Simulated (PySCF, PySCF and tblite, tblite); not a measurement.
**C5H8N2O: telling isomers apart by computed NMR**

Can the signals of one isomer of C5H8N2O be assigned among several candidates?

Computed with tblite 0.8.0 (tight binding) and PySCF 2.14.0 (DFT, with response routines of our own); each step states its level. Atoms count from 0 throughout.

## Step 1: The starting structure

16 atoms, charge 0, multiplicity 1; geometry from: MMFF94s geometry. This is the first candidate.

Bonds of the start (Å): C0–H10 1.09, C0–H8 1.09, C0–H9 1.10, C0–O1 1.45, C2–C3 1.52, C2–N4 1.29, C3–H11 1.10, C3–H12 1.08, C3–H13 1.09, C5–C6 1.47, C5–H14 1.10, C5–H15 1.11, C6–N7 1.15, N4–C5 1.46, O1–C2 1.35.

## Step 2: GFN2-xTB relaxation, isomer A, conformer 1

What the job is given:

```
{"job": {"xc": "GFN2-xTB", "basis": "xTB", "kind": "relax"}, "charge": 0, "multiplicity": 1}
C      2.363200    -0.788500    -0.639700
O      1.491200     0.331400    -0.927100
C      0.329500     0.369800    -0.234600
C     -0.483900     1.578500    -0.662400
N      0.009500    -0.515400     0.647200
C     -1.271100    -0.402800     1.345500
C     -2.308600    -1.116300     0.590800
N     -3.142600    -1.653000     0.003400
H      3.244700    -0.697400    -1.273200
H      1.848100    -1.728800    -0.874800
H      2.673100    -0.769000     0.405300
H     -1.493300     1.262500    -0.948700
H     -0.022400     2.073800    -1.497500
H     -0.533600     2.280300     0.172700
H     -1.560800     0.645800     1.534400
H     -1.150500    -0.861900     2.347200
```

Run with:

```sh
OMP_NUM_THREADS=1 python ens_run.py task.json out
```

This one command runs the whole study; its stages follow in the order run.

What it wrote:

```text
step      E/eV     max force
  0    -670.54098    1.420
  1    -670.57661    2.924
  2    -670.59705    1.730
  3    -670.62666    0.785
  4    -670.63809    0.379
  5    -670.64678    0.304
  6    -670.65427    0.184
  7    -670.65666    0.138
  8    -670.65861    0.110
  9    -670.65956    0.108
 10    -670.66062    0.122
 11    -670.66156    0.109
 12    -670.66252    0.086
 13    -670.66341    0.077
 14    -670.66444    0.112
 15    -670.66580    0.151
 16    -670.66762    0.160
 17    -670.66957    0.122
 18    -670.67111    0.122
 19    -670.67200    0.082
 20    -670.67249    0.065
 21    -670.67289    0.055
 22    -670.67333    0.059
 23    -670.67379    0.066
 24    -670.67427    0.062
 25    -670.67470    0.049
 26    -670.67503    0.040
 27    -670.67526    0.034
 28    -670.67526    0.034
 29    -670.67535    0.028
 30    -670.67546    0.120
 31    -670.67549    0.137
 32    -670.67560    0.041
 33    -670.67568    0.032
 34    -670.67587    0.102
 35    -670.67607    0.098
 36    -670.67623    0.045
 37    -670.67640    0.042
 38    -670.67671    0.117
 39    -670.67716    0.180
 40    -670.67773    0.170
 41    -670.67832    0.081
 42    -670.67891    0.074
 43    -670.67963    0.172
 44    -670.68047    0.210
 45    -670.68121    0.142
 46    -670.68173    0.056
 47    -670.68206    0.080
 48    -670.68234    0.105
 49    -670.68262    0.078
 50    -670.68293    0.067
 51    -670.68328    0.076
 52    -670.68370    0.138
 53    -670.68419    0.149
 54    -670.68473    0.098
 55    -670.68532    0.077
 56    -670.68597    0.110
 57    -670.68670    0.227
 58    -670.68738    0.117
 59    -670.68796    0.115
 60    -670.68842    0.051
 61    -670.68884    0.091
 62    -670.68911    0.087
 63    -670.68931    0.051
 64    -670.68943    0.025
 65    -670.68958    0.065
 66    -670.68977    0.091
 67    -670.69000    0.079
 68    -670.69025    0.054
 69    -670.69049    0.040
 70    -670.69072    0.058
 71    -670.69094    0.077
 72    -670.69114    0.032
 73    -670.69134    0.041
 74    -670.69158    0.058
 75    -670.69179    0.058
 76    -670.69193    0.034
 77    -670.69203    0.025
 78    -670.69208    0.027
 79    -670.69212    0.032
 80    -670.69215    0.023
 81    -670.69219    0.014
 82    -670.69223    0.025
 83    -670.69228    0.029
 84    -670.69233    0.031
 85    -670.69238    0.024
 86    -670.69244    0.020
 87    -670.69249    0.022
 88    -670.69253    0.019
 89    -670.69256    0.016
 90    -670.69259    0.022
 91    -670.69263    0.030
 92    -670.69266    0.027
 93    -670.69269    0.014
 94    -670.69271    0.010
 95    -670.69272    0.013
 96    -670.69273    0.006
 97    -670.69274    0.009
 98    -670.69274    0.007
 99    -670.69274    0.005
100    -670.69275    0.006
101    -670.69275    0.004
```

Gain 0.152 eV; displacement 0.26 Å root mean square.

**GFN2-xTB relaxation, isomer A, conformer 2**

What the job is given:

```
{"job": {"xc": "GFN2-xTB", "basis": "xTB", "kind": "relax"}, "charge": 0, "multiplicity": 1}
C      2.127700    -0.016200     1.348800
O      0.742500    -0.312500     1.622000
C     -0.117800    -0.187600     0.604900
C     -1.522200    -0.524600     1.025600
N      0.250800     0.192600    -0.560000
C     -0.776300     0.304600    -1.609800
C     -0.110600     0.752900    -2.852400
N      0.382200     1.103900    -3.839700
H      2.697500    -0.169400     2.269400
H      2.220700     1.031400     1.050200
H      2.507300    -0.689300     0.579900
H     -1.544100    -0.823200     2.091200
H     -1.898300    -1.371500     0.452900
H     -2.172000     0.332600     0.900700
H     -1.538700     1.046700    -1.323200
H     -1.256100    -0.661400    -1.771900
```

What it wrote:

```text
step      E/eV     max force
  0    -670.50408    2.059
  1    -670.50272    4.865
  2    -670.56821    0.887
  3    -670.58234    0.676
  4    -670.59195    0.246
  5    -670.60050    0.318
  6    -670.60462    0.180
  7    -670.60689    0.124
  8    -670.60805    0.122
  9    -670.60862    0.068
 10    -670.60902    0.054
 11    -670.60942    0.051
 12    -670.60987    0.062
 13    -670.61041    0.086
 14    -670.61104    0.086
 15    -670.61170    0.065
 16    -670.61230    0.062
 17    -670.61284    0.070
 18    -670.61334    0.091
 19    -670.61383    0.085
 20    -670.61429    0.064
 21    -670.61469    0.049
 22    -670.61504    0.048
 23    -670.61535    0.045
 24    -670.61561    0.042
 25    -670.61583    0.046
 26    -670.61607    0.043
 27    -670.61636    0.044
 28    -670.61667    0.041
 29    -670.61695    0.048
 30    -670.61717    0.041
 31    -670.61735    0.032
 32    -670.61735    0.032
 33    -670.61743    0.026
 34    -670.61744    0.186
 35    -670.61761    0.054
 36    -670.61765    0.025
 37    -670.61774    0.023
 38    -670.61782    0.033
 39    -670.61786    0.022
 40    -670.61789    0.013
 41    -670.61791    0.016
 42    -670.61794    0.019
 43    -670.61796    0.015
 44    -670.61797    0.012
 45    -670.61800    0.015
 46    -670.61801    0.015
 47    -670.61802    0.009
 48    -670.61803    0.007
 49    -670.61804    0.010
 50    -670.61805    0.009
 51    -670.61806    0.006
 52    -670.61806    0.005
 53    -670.61807    0.011
 54    -670.61807    0.012
 55    -670.61808    0.009
 56    -670.61808    0.005
 57    -670.61809    0.008
 58    -670.61809    0.007
 59    -670.61809    0.007
 60    -670.61810    0.006
 61    -670.61811    0.011
 62    -670.61812    0.014
 63    -670.61812    0.010
 64    -670.61813    0.005
 65    -670.61813    0.004
```

Gain 0.114 eV; displacement 0.08 Å root mean square.

## Step 3: Shieldings, isomer A, conformer 1: B97-2/pcSseg-1 in tetrahydrofuran

What the job is given:

```
{"job": {"xc": "B97-2", "basis": "pcSseg-1", "solvent": "tetrahydrofuran", "kind": "nmr", "pop": true}, "charge": 0, "multiplicity": 1}
C      2.356478    -0.751298    -0.581353
O      1.459473     0.282290    -0.944576
C      0.308925     0.341363    -0.269150
C     -0.574833     1.460399    -0.746374
N      0.083435    -0.492197     0.659046
C     -1.152426    -0.462061     1.405470
C     -2.293170    -0.794773     0.580685
N     -3.165590    -1.059660    -0.109654
H      3.204508    -0.666493    -1.256992
H      1.875137    -1.725326    -0.686044
H      2.676765    -0.630778     0.455372
H     -1.507237     1.056440    -1.137726
H     -0.061782     2.015232    -1.525687
H     -0.813112     2.128077     0.081092
H     -1.338712     0.520421     1.865116
H     -1.065457    -1.212690     2.199363
```

What it wrote:

```text
coarse grid: 13600 points
cycle   1  E = -379.7279488060  dE =  1.107e+00  |g| = 6.777e-01  |ddm| = 3.568e+00
cycle   2  E = -379.5720944532  dE =  1.559e-01  |g| = 1.114e+00  |ddm| = 1.249e+00
cycle   3  E = -379.8130527610  dE = -2.410e-01  |g| = 1.913e-01  |ddm| = 7.869e-01
cycle   4  E = -379.8201480952  dE = -7.095e-03  |g| = 7.131e-02  |ddm| = 1.541e-01
cycle   5  E = -379.8211285412  dE = -9.804e-04  |g| = 1.798e-02  |ddm| = 5.055e-02
cycle   6  E = -379.8211984388  dE = -6.990e-05  |g| = 4.558e-03  |ddm| = 1.551e-02
cycle   7  E = -379.8212020233  dE = -3.584e-06  |g| = 2.410e-03  |ddm| = 4.517e-03
final grid: 132208 points
cycle   8  E = -379.8687368592  dE = -6.741e-05  |g| = 4.857e-03  |ddm| = 3.336e-02
cycle   9  E = -379.8687304775  dE =  6.382e-06  |g| = 7.341e-03  |ddm| = 8.291e-03
cycle  10  E = -379.8687411258  dE = -1.065e-05  |g| = 1.367e-03  |ddm| = 5.361e-03
cycle  11  E = -379.8687414922  dE = -3.664e-07  |g| = 4.226e-04  |ddm| = 1.005e-03
cycle  12  E = -379.8687415221  dE = -2.993e-08  |g| = 1.772e-04  |ddm| = 3.682e-04
cycle  13  E = -379.8687415286  dE = -6.414e-09  |g| = 5.404e-05  |ddm| = 1.448e-04
cycle  14  E = -379.8687415291  dE = -5.765e-10  |g| = 1.263e-05  |ddm| = 4.138e-05
converged SCF energy = -379.8687415291

GIAO shielding tensors (ppm)
atom      isotropic    diamagn.    paramagn.     s11        s22        s33       span
  0 C      130.499     245.800    -115.301    102.063    115.483    173.951     71.888
  1 O      167.527     400.205    -232.678     32.479    231.567    238.534    206.055
  2 C       11.550     256.661    -245.111    -92.380     39.478     87.553    179.933
  3 C      168.036     252.204     -84.168    157.038    159.224    187.845     30.807
  4 N       29.599     335.739    -306.140   -206.700     48.433    247.064    453.763
  5 C      150.477     247.094     -96.617    134.803    143.614    173.014     38.211
  6 C       63.156     262.903    -199.747    -52.411    -48.853    290.731    343.142
  7 N      -11.173     341.893    -353.066   -165.526   -158.092    290.099    455.625
  8 H       27.899      28.355      -0.456     23.995     26.355     33.348      9.353
  9 H       27.869      30.835      -2.966     24.130     26.135     33.343      9.214
 10 H       28.004      30.250      -2.247     24.487     25.719     33.805      9.318
 11 H       29.171      32.126      -2.956     24.549     28.943     34.021      9.472
 12 H       29.642      30.263      -0.622     24.907     29.095     34.923     10.016
 13 H       29.598      30.436      -0.838     25.736     28.093     34.963      9.227
 14 H       27.519      28.713      -1.194     24.278     26.123     32.155      7.878
 15 H       26.930      26.812       0.118     22.148     26.312     32.331     10.183
```

Run time: 18 s. Hardware: 1 thread of Intel Xeon 6975P-C, shared host.

In short: HOMO -7.41 eV, LUMO 0.15 eV; dipole 4.19 D.

## Step 4: Single-point energy, isomer A, conformer 1: B3LYP/def2-SVP in tetrahydrofuran

The job, as its differences from that of step 3:

```diff
@@ -1,2 +1,2 @@
-{"job": {"xc": "B97-2", "basis": "pcSseg-1", "solvent": "tetrahydrofuran", "kind": "nmr", "pop": true}, "charge": 0, "multiplicity": 1}
+{"job": {"xc": "B3LYP", "basis": "def2-SVP", "solvent": "tetrahydrofuran", "kind": "sp"}, "charge": 0, "multiplicity": 1}
 C      2.356478    -0.751298    -0.581353
```

What it wrote:

```text
coarse grid: 13600 points
cycle   1  E = -379.5899371261  dE =  1.066e+00  |g| = 7.038e-01  |ddm| = 4.342e+00
cycle   2  E = -379.3987296854  dE =  1.912e-01  |g| = 1.194e+00  |ddm| = 1.574e+00
cycle   3  E = -379.6838325184  dE = -2.851e-01  |g| = 2.055e-01  |ddm| = 9.860e-01
cycle   4  E = -379.6923672010  dE = -8.535e-03  |g| = 7.508e-02  |ddm| = 1.984e-01
cycle   5  E = -379.6934704807  dE = -1.103e-03  |g| = 2.022e-02  |ddm| = 6.522e-02
cycle   6  E = -379.6935624242  dE = -9.194e-05  |g| = 5.275e-03  |ddm| = 2.171e-02
cycle   7  E = -379.6935673729  dE = -4.949e-06  |g| = 2.759e-03  |ddm| = 6.415e-03
final grid: 132208 points
cycle   8  E = -379.7639486408  dE = -4.472e-05  |g| = 5.059e-03  |ddm| = 4.588e-02
cycle   9  E = -379.7639427095  dE =  5.931e-06  |g| = 7.289e-03  |ddm| = 1.053e-02
cycle  10  E = -379.7639543555  dE = -1.165e-05  |g| = 1.818e-03  |ddm| = 6.378e-03
cycle  11  E = -379.7639550566  dE = -7.011e-07  |g| = 2.640e-04  |ddm| = 1.436e-03
cycle  12  E = -379.7639550645  dE = -7.895e-09  |g| = 1.828e-04  |ddm| = 3.502e-04
cycle  13  E = -379.7639550716  dE = -7.159e-09  |g| = 4.856e-05  |ddm| = 1.796e-04
cycle  14  E = -379.7639550721  dE = -4.762e-10  |g| = 1.036e-05  |ddm| = 4.900e-05
converged SCF energy = -379.7639550721
```

Wall time 7.2 s (1 thread of Intel Xeon 6975P-C, shared host).

Key values: HOMO -7.21 eV, LUMO 0.17 eV; dipole 3.94 D.

## Step 5: Shieldings, isomer A, conformer 2: B97-2/pcSseg-1 in tetrahydrofuran

What the job is given:

```
{"job": {"xc": "B97-2", "basis": "pcSseg-1", "solvent": "tetrahydrofuran", "kind": "nmr", "pop": false}, "charge": 0, "multiplicity": 1}
C      2.091942    -0.002181     1.284436
O      0.749882    -0.312903     1.614032
C     -0.148425    -0.194882     0.632174
C     -1.540859    -0.546423     1.081835
N      0.220855     0.177768    -0.519117
C     -0.730373     0.311199    -1.592039
C     -0.040949     0.747219    -2.788961
N      0.494874     1.091493    -3.737136
H      2.668237    -0.154240     2.194151
H      2.171260     1.032115     0.944851
H      2.449669    -0.655368     0.486450
H     -1.522109    -0.826109     2.130350
H     -1.925494    -1.376144     0.489994
H     -2.204077     0.306691     0.944182
H     -1.509816     1.053671    -1.359527
H     -1.232216    -0.642959    -1.817085
```

What it wrote:

```text
coarse grid: 13600 points
cycle   1  E = -379.7301421230  dE =  1.103e+00  |g| = 6.722e-01  |ddm| = 3.592e+00
cycle   2  E = -379.5856677223  dE =  1.445e-01  |g| = 1.085e+00  |ddm| = 1.269e+00
cycle   3  E = -379.8145720606  dE = -2.289e-01  |g| = 1.873e-01  |ddm| = 8.061e-01
cycle   4  E = -379.8213023900  dE = -6.730e-03  |g| = 7.141e-02  |ddm| = 1.571e-01
cycle   5  E = -379.8222878632  dE = -9.855e-04  |g| = 1.757e-02  |ddm| = 5.221e-02
cycle   6  E = -379.8223544547  dE = -6.659e-05  |g| = 4.629e-03  |ddm| = 1.514e-02
cycle   7  E = -379.8223581540  dE = -3.699e-06  |g| = 2.416e-03  |ddm| = 4.524e-03
final grid: 132208 points
cycle   8  E = -379.8701940181  dE = -7.025e-05  |g| = 4.974e-03  |ddm| = 3.199e-02
cycle   9  E = -379.8701860482  dE =  7.970e-06  |g| = 7.906e-03  |ddm| = 8.775e-03
cycle  10  E = -379.8701984973  dE = -1.245e-05  |g| = 1.456e-03  |ddm| = 5.786e-03
cycle  11  E = -379.8701989175  dE = -4.202e-07  |g| = 4.479e-04  |ddm| = 1.109e-03
cycle  12  E = -379.8701989522  dE = -3.472e-08  |g| = 1.740e-04  |ddm| = 3.940e-04
cycle  13  E = -379.8701989583  dE = -6.085e-09  |g| = 5.522e-05  |ddm| = 1.441e-04
cycle  14  E = -379.8701989589  dE = -5.989e-10  |g| = 1.243e-05  |ddm| = 4.254e-05
converged SCF energy = -379.8701989589

GIAO shielding tensors (ppm)
atom      isotropic    diamagn.    paramagn.     s11        s22        s33       span
  0 C      130.549     246.397    -115.848    102.125    115.561    173.962     71.837
  1 O      173.231     399.508    -226.277     39.623    239.732    240.337    200.714
  2 C       16.339     255.084    -238.745    -86.120     46.156     88.981    175.101
  3 C      168.499     250.786     -82.287    157.909    158.686    188.904     30.995
  4 N       27.740     337.715    -309.975   -204.561     55.245    232.536    437.097
  5 C      148.203     245.633     -97.430    129.527    141.407    173.677     44.150
  6 C       61.104     259.605    -198.501    -55.493    -52.249    291.052    346.545
  7 N       -6.579     341.931    -348.510   -160.721   -157.646    298.632    459.353
  8 H       27.915      28.471      -0.555     23.991     26.425     33.331      9.340
  9 H       27.944      31.087      -3.143     24.472     25.978     33.382      8.910
 10 H       27.943      31.091      -3.148     24.468     25.983     33.377      8.908
 11 H       29.739      29.161       0.578     24.955     29.159     35.101     10.146
 12 H       29.721      29.574       0.147     25.686     28.492     34.986      9.300
 13 H       29.721      29.574       0.147     25.682     28.495     34.985      9.303
 14 H       27.447      27.963      -0.517     22.295     28.394     31.651      9.356
 15 H       27.451      27.969      -0.517     22.298     28.405     31.651      9.352
```

It took 17 s on 1 thread of Intel Xeon 6975P-C, shared host.

This run: HOMO -7.40 eV, LUMO 0.30 eV; dipole 5.88 D.

## Step 6: Single-point energy, isomer A, conformer 2: B3LYP/def2-SVP in tetrahydrofuran

The job, as its differences from that of step 5:

```diff
@@ -1,2 +1,2 @@
-{"job": {"xc": "B97-2", "basis": "pcSseg-1", "solvent": "tetrahydrofuran", "kind": "nmr", "pop": false}, "charge": 0, "multiplicity": 1}
+{"job": {"xc": "B3LYP", "basis": "def2-SVP", "solvent": "tetrahydrofuran", "kind": "sp"}, "charge": 0, "multiplicity": 1}
 C      2.091942    -0.002181     1.284436
```

What it wrote:

```text
coarse grid: 13600 points
cycle   1  E = -379.5922868579  dE =  1.061e+00  |g| = 6.988e-01  |ddm| = 4.354e+00
cycle   2  E = -379.4137418510  dE =  1.785e-01  |g| = 1.164e+00  |ddm| = 1.639e+00
cycle   3  E = -379.6856687562  dE = -2.719e-01  |g| = 2.011e-01  |ddm| = 9.924e-01
cycle   4  E = -379.6937705590  dE = -8.102e-03  |g| = 7.496e-02  |ddm| = 2.047e-01
cycle   5  E = -379.6948710716  dE = -1.101e-03  |g| = 1.981e-02  |ddm| = 6.855e-02
cycle   6  E = -379.6949589735  dE = -8.790e-05  |g| = 5.408e-03  |ddm| = 2.208e-02
cycle   7  E = -379.6949642067  dE = -5.233e-06  |g| = 2.749e-03  |ddm| = 6.821e-03
final grid: 132208 points
cycle   8  E = -379.7656611949  dE = -4.612e-05  |g| = 5.349e-03  |ddm| = 3.941e-02
cycle   9  E = -379.7656536963  dE =  7.499e-06  |g| = 7.965e-03  |ddm| = 1.123e-02
cycle  10  E = -379.7656675746  dE = -1.388e-05  |g| = 1.993e-03  |ddm| = 6.858e-03
cycle  11  E = -379.7656684278  dE = -8.532e-07  |g| = 2.806e-04  |ddm| = 1.534e-03
cycle  12  E = -379.7656684377  dE = -9.845e-09  |g| = 1.855e-04  |ddm| = 4.263e-04
cycle  13  E = -379.7656684450  dE = -7.278e-09  |g| = 4.581e-05  |ddm| = 1.997e-04
cycle  14  E = -379.7656684454  dE = -4.344e-10  |g| = 9.300e-06  |ddm| = 4.751e-05
converged SCF energy = -379.7656684454
```

Run time: 7.5 s. Hardware: 1 thread of Intel Xeon 6975P-C, shared host.

Key values: HOMO -7.24 eV, LUMO 0.30 eV; dipole 5.55 D.

## Step 7: Couplings, isomer A, conformer 1: B3LYP/6-31G*+pcJ-1

What the job is given:

```
{"job": {"xc": "B3LYP", "basis": {"default": "6-31G*", "H": "pcJ-1"}, "nuclei": ["H", "F", "P", "Si", "B"], "kind": "j"}, "charge": 0, "multiplicity": 1}
C      2.356478    -0.751298    -0.581353
O      1.459473     0.282290    -0.944576
C      0.308925     0.341363    -0.269150
C     -0.574833     1.460399    -0.746374
N      0.083435    -0.492197     0.659046
C     -1.152426    -0.462061     1.405470
C     -2.293170    -0.794773     0.580685
N     -3.165590    -1.059660    -0.109654
H      3.204508    -0.666493    -1.256992
H      1.875137    -1.725326    -0.686044
H      2.676765    -0.630778     0.455372
H     -1.507237     1.056440    -1.137726
H     -0.061782     2.015232    -1.525687
H     -0.813112     2.128077     0.081092
H     -1.338712     0.520421     1.865116
H     -1.065457    -1.212690     2.199363
```

What it wrote:

```text
coarse grid: 13600 points
cycle   1  E = -379.9900772375  dE =  1.142e+00  |g| = 7.288e-01  |ddm| = 3.818e+00
cycle   2  E = -379.7429642109  dE =  2.471e-01  |g| = 1.309e+00  |ddm| = 1.717e+00
cycle   3  E = -380.0894690728  dE = -3.465e-01  |g| = 2.657e-01  |ddm| = 1.188e+00
cycle   4  E = -380.1041072427  dE = -1.464e-02  |g| = 8.554e-02  |ddm| = 2.487e-01
cycle   5  E = -380.1055273421  dE = -1.420e-03  |g| = 2.612e-02  |ddm| = 8.207e-02
cycle   6  E = -380.1056780373  dE = -1.507e-04  |g| = 7.834e-03  |ddm| = 2.623e-02
cycle   7  E = -380.1056892637  dE = -1.123e-05  |g| = 3.601e-03  |ddm| = 8.832e-03
cycle   8  E = -380.1056918092  dE = -2.546e-06  |g| = 4.772e-04  |ddm| = 2.839e-03
final grid: 132208 points
cycle   9  E = -380.0425193860  dE = -4.118e-05  |g| = 6.645e-03  |ddm| = 2.829e-02
cycle  10  E = -380.0425126111  dE =  6.775e-06  |g| = 8.847e-03  |ddm| = 1.222e-02
cycle  11  E = -380.0425290073  dE = -1.640e-05  |g| = 2.413e-03  |ddm| = 7.701e-03
cycle  12  E = -380.0425302441  dE = -1.237e-06  |g| = 3.832e-04  |ddm| = 2.153e-03
cycle  13  E = -380.0425302636  dE = -1.952e-08  |g| = 2.464e-04  |ddm| = 4.226e-04
cycle  14  E = -380.0425302757  dE = -1.212e-08  |g| = 7.298e-05  |ddm| = 2.283e-04
cycle  15  E = -380.0425302768  dE = -1.107e-09  |g| = 2.016e-05  |ddm| = 7.173e-05
cycle  16  E = -380.0425302769  dE = -8.106e-11  |g| = 4.330e-06  |ddm| = 1.667e-05
converged SCF energy = -380.0425302769

Indirect spin-spin couplings (Hz)
  i      j    bonds     total        FC       PSO       DSO        SD
  8 H    9 H    2    -10.705   -10.063     2.023    -2.666         -
  8 H   10 H    2    -10.535    -9.894     2.035    -2.676         -
  8 H   11 H    5     -0.282     0.104     0.846    -1.232         -
  8 H   13 H    5     -0.333     0.076     0.898    -1.307         -
  8 H   14 H    6     -0.281     0.092     0.814    -1.186         -
  9 H   10 H    2    -13.121   -12.669     1.807    -2.259         -
  9 H   11 H    5      0.268     0.518     0.451    -0.701         -
  9 H   12 H    5     -0.418    -0.030     0.831    -1.220         -
  9 H   14 H    6     -0.227     0.085     0.751    -1.063         -
 10 H   12 H    5     -0.397    -0.021     0.803    -1.179         -
 10 H   13 H    5      0.264     0.532     0.502    -0.771         -
 10 H   14 H    6      0.670     0.810     0.310    -0.449         -
 11 H   12 H    2    -14.926   -14.497     1.989    -2.417         -
 11 H   13 H    2    -18.686   -18.411     1.937    -2.212         -
 11 H   14 H    5      2.328     2.221    -0.185     0.293         -
 11 H   15 H    5     -0.433     0.007     0.931    -1.371         -
 12 H   13 H    2    -14.198   -13.754     2.033    -2.478         -
 12 H   14 H    5     -0.259     0.043     0.739    -1.041         -
 12 H   15 H    5     -0.919    -0.397     1.150    -1.672         -
 13 H   14 H    5      1.465     0.759    -1.587     2.292         -
 14 H   15 H    2    -17.765   -17.446     1.792    -2.111         -
```

It took 20 s on 1 thread of Intel Xeon 6975P-C, shared host.

Key values: HOMO -7.23 eV, LUMO 0.17 eV; dipole 3.33 D.

(Part 1 of 4 ends here.)
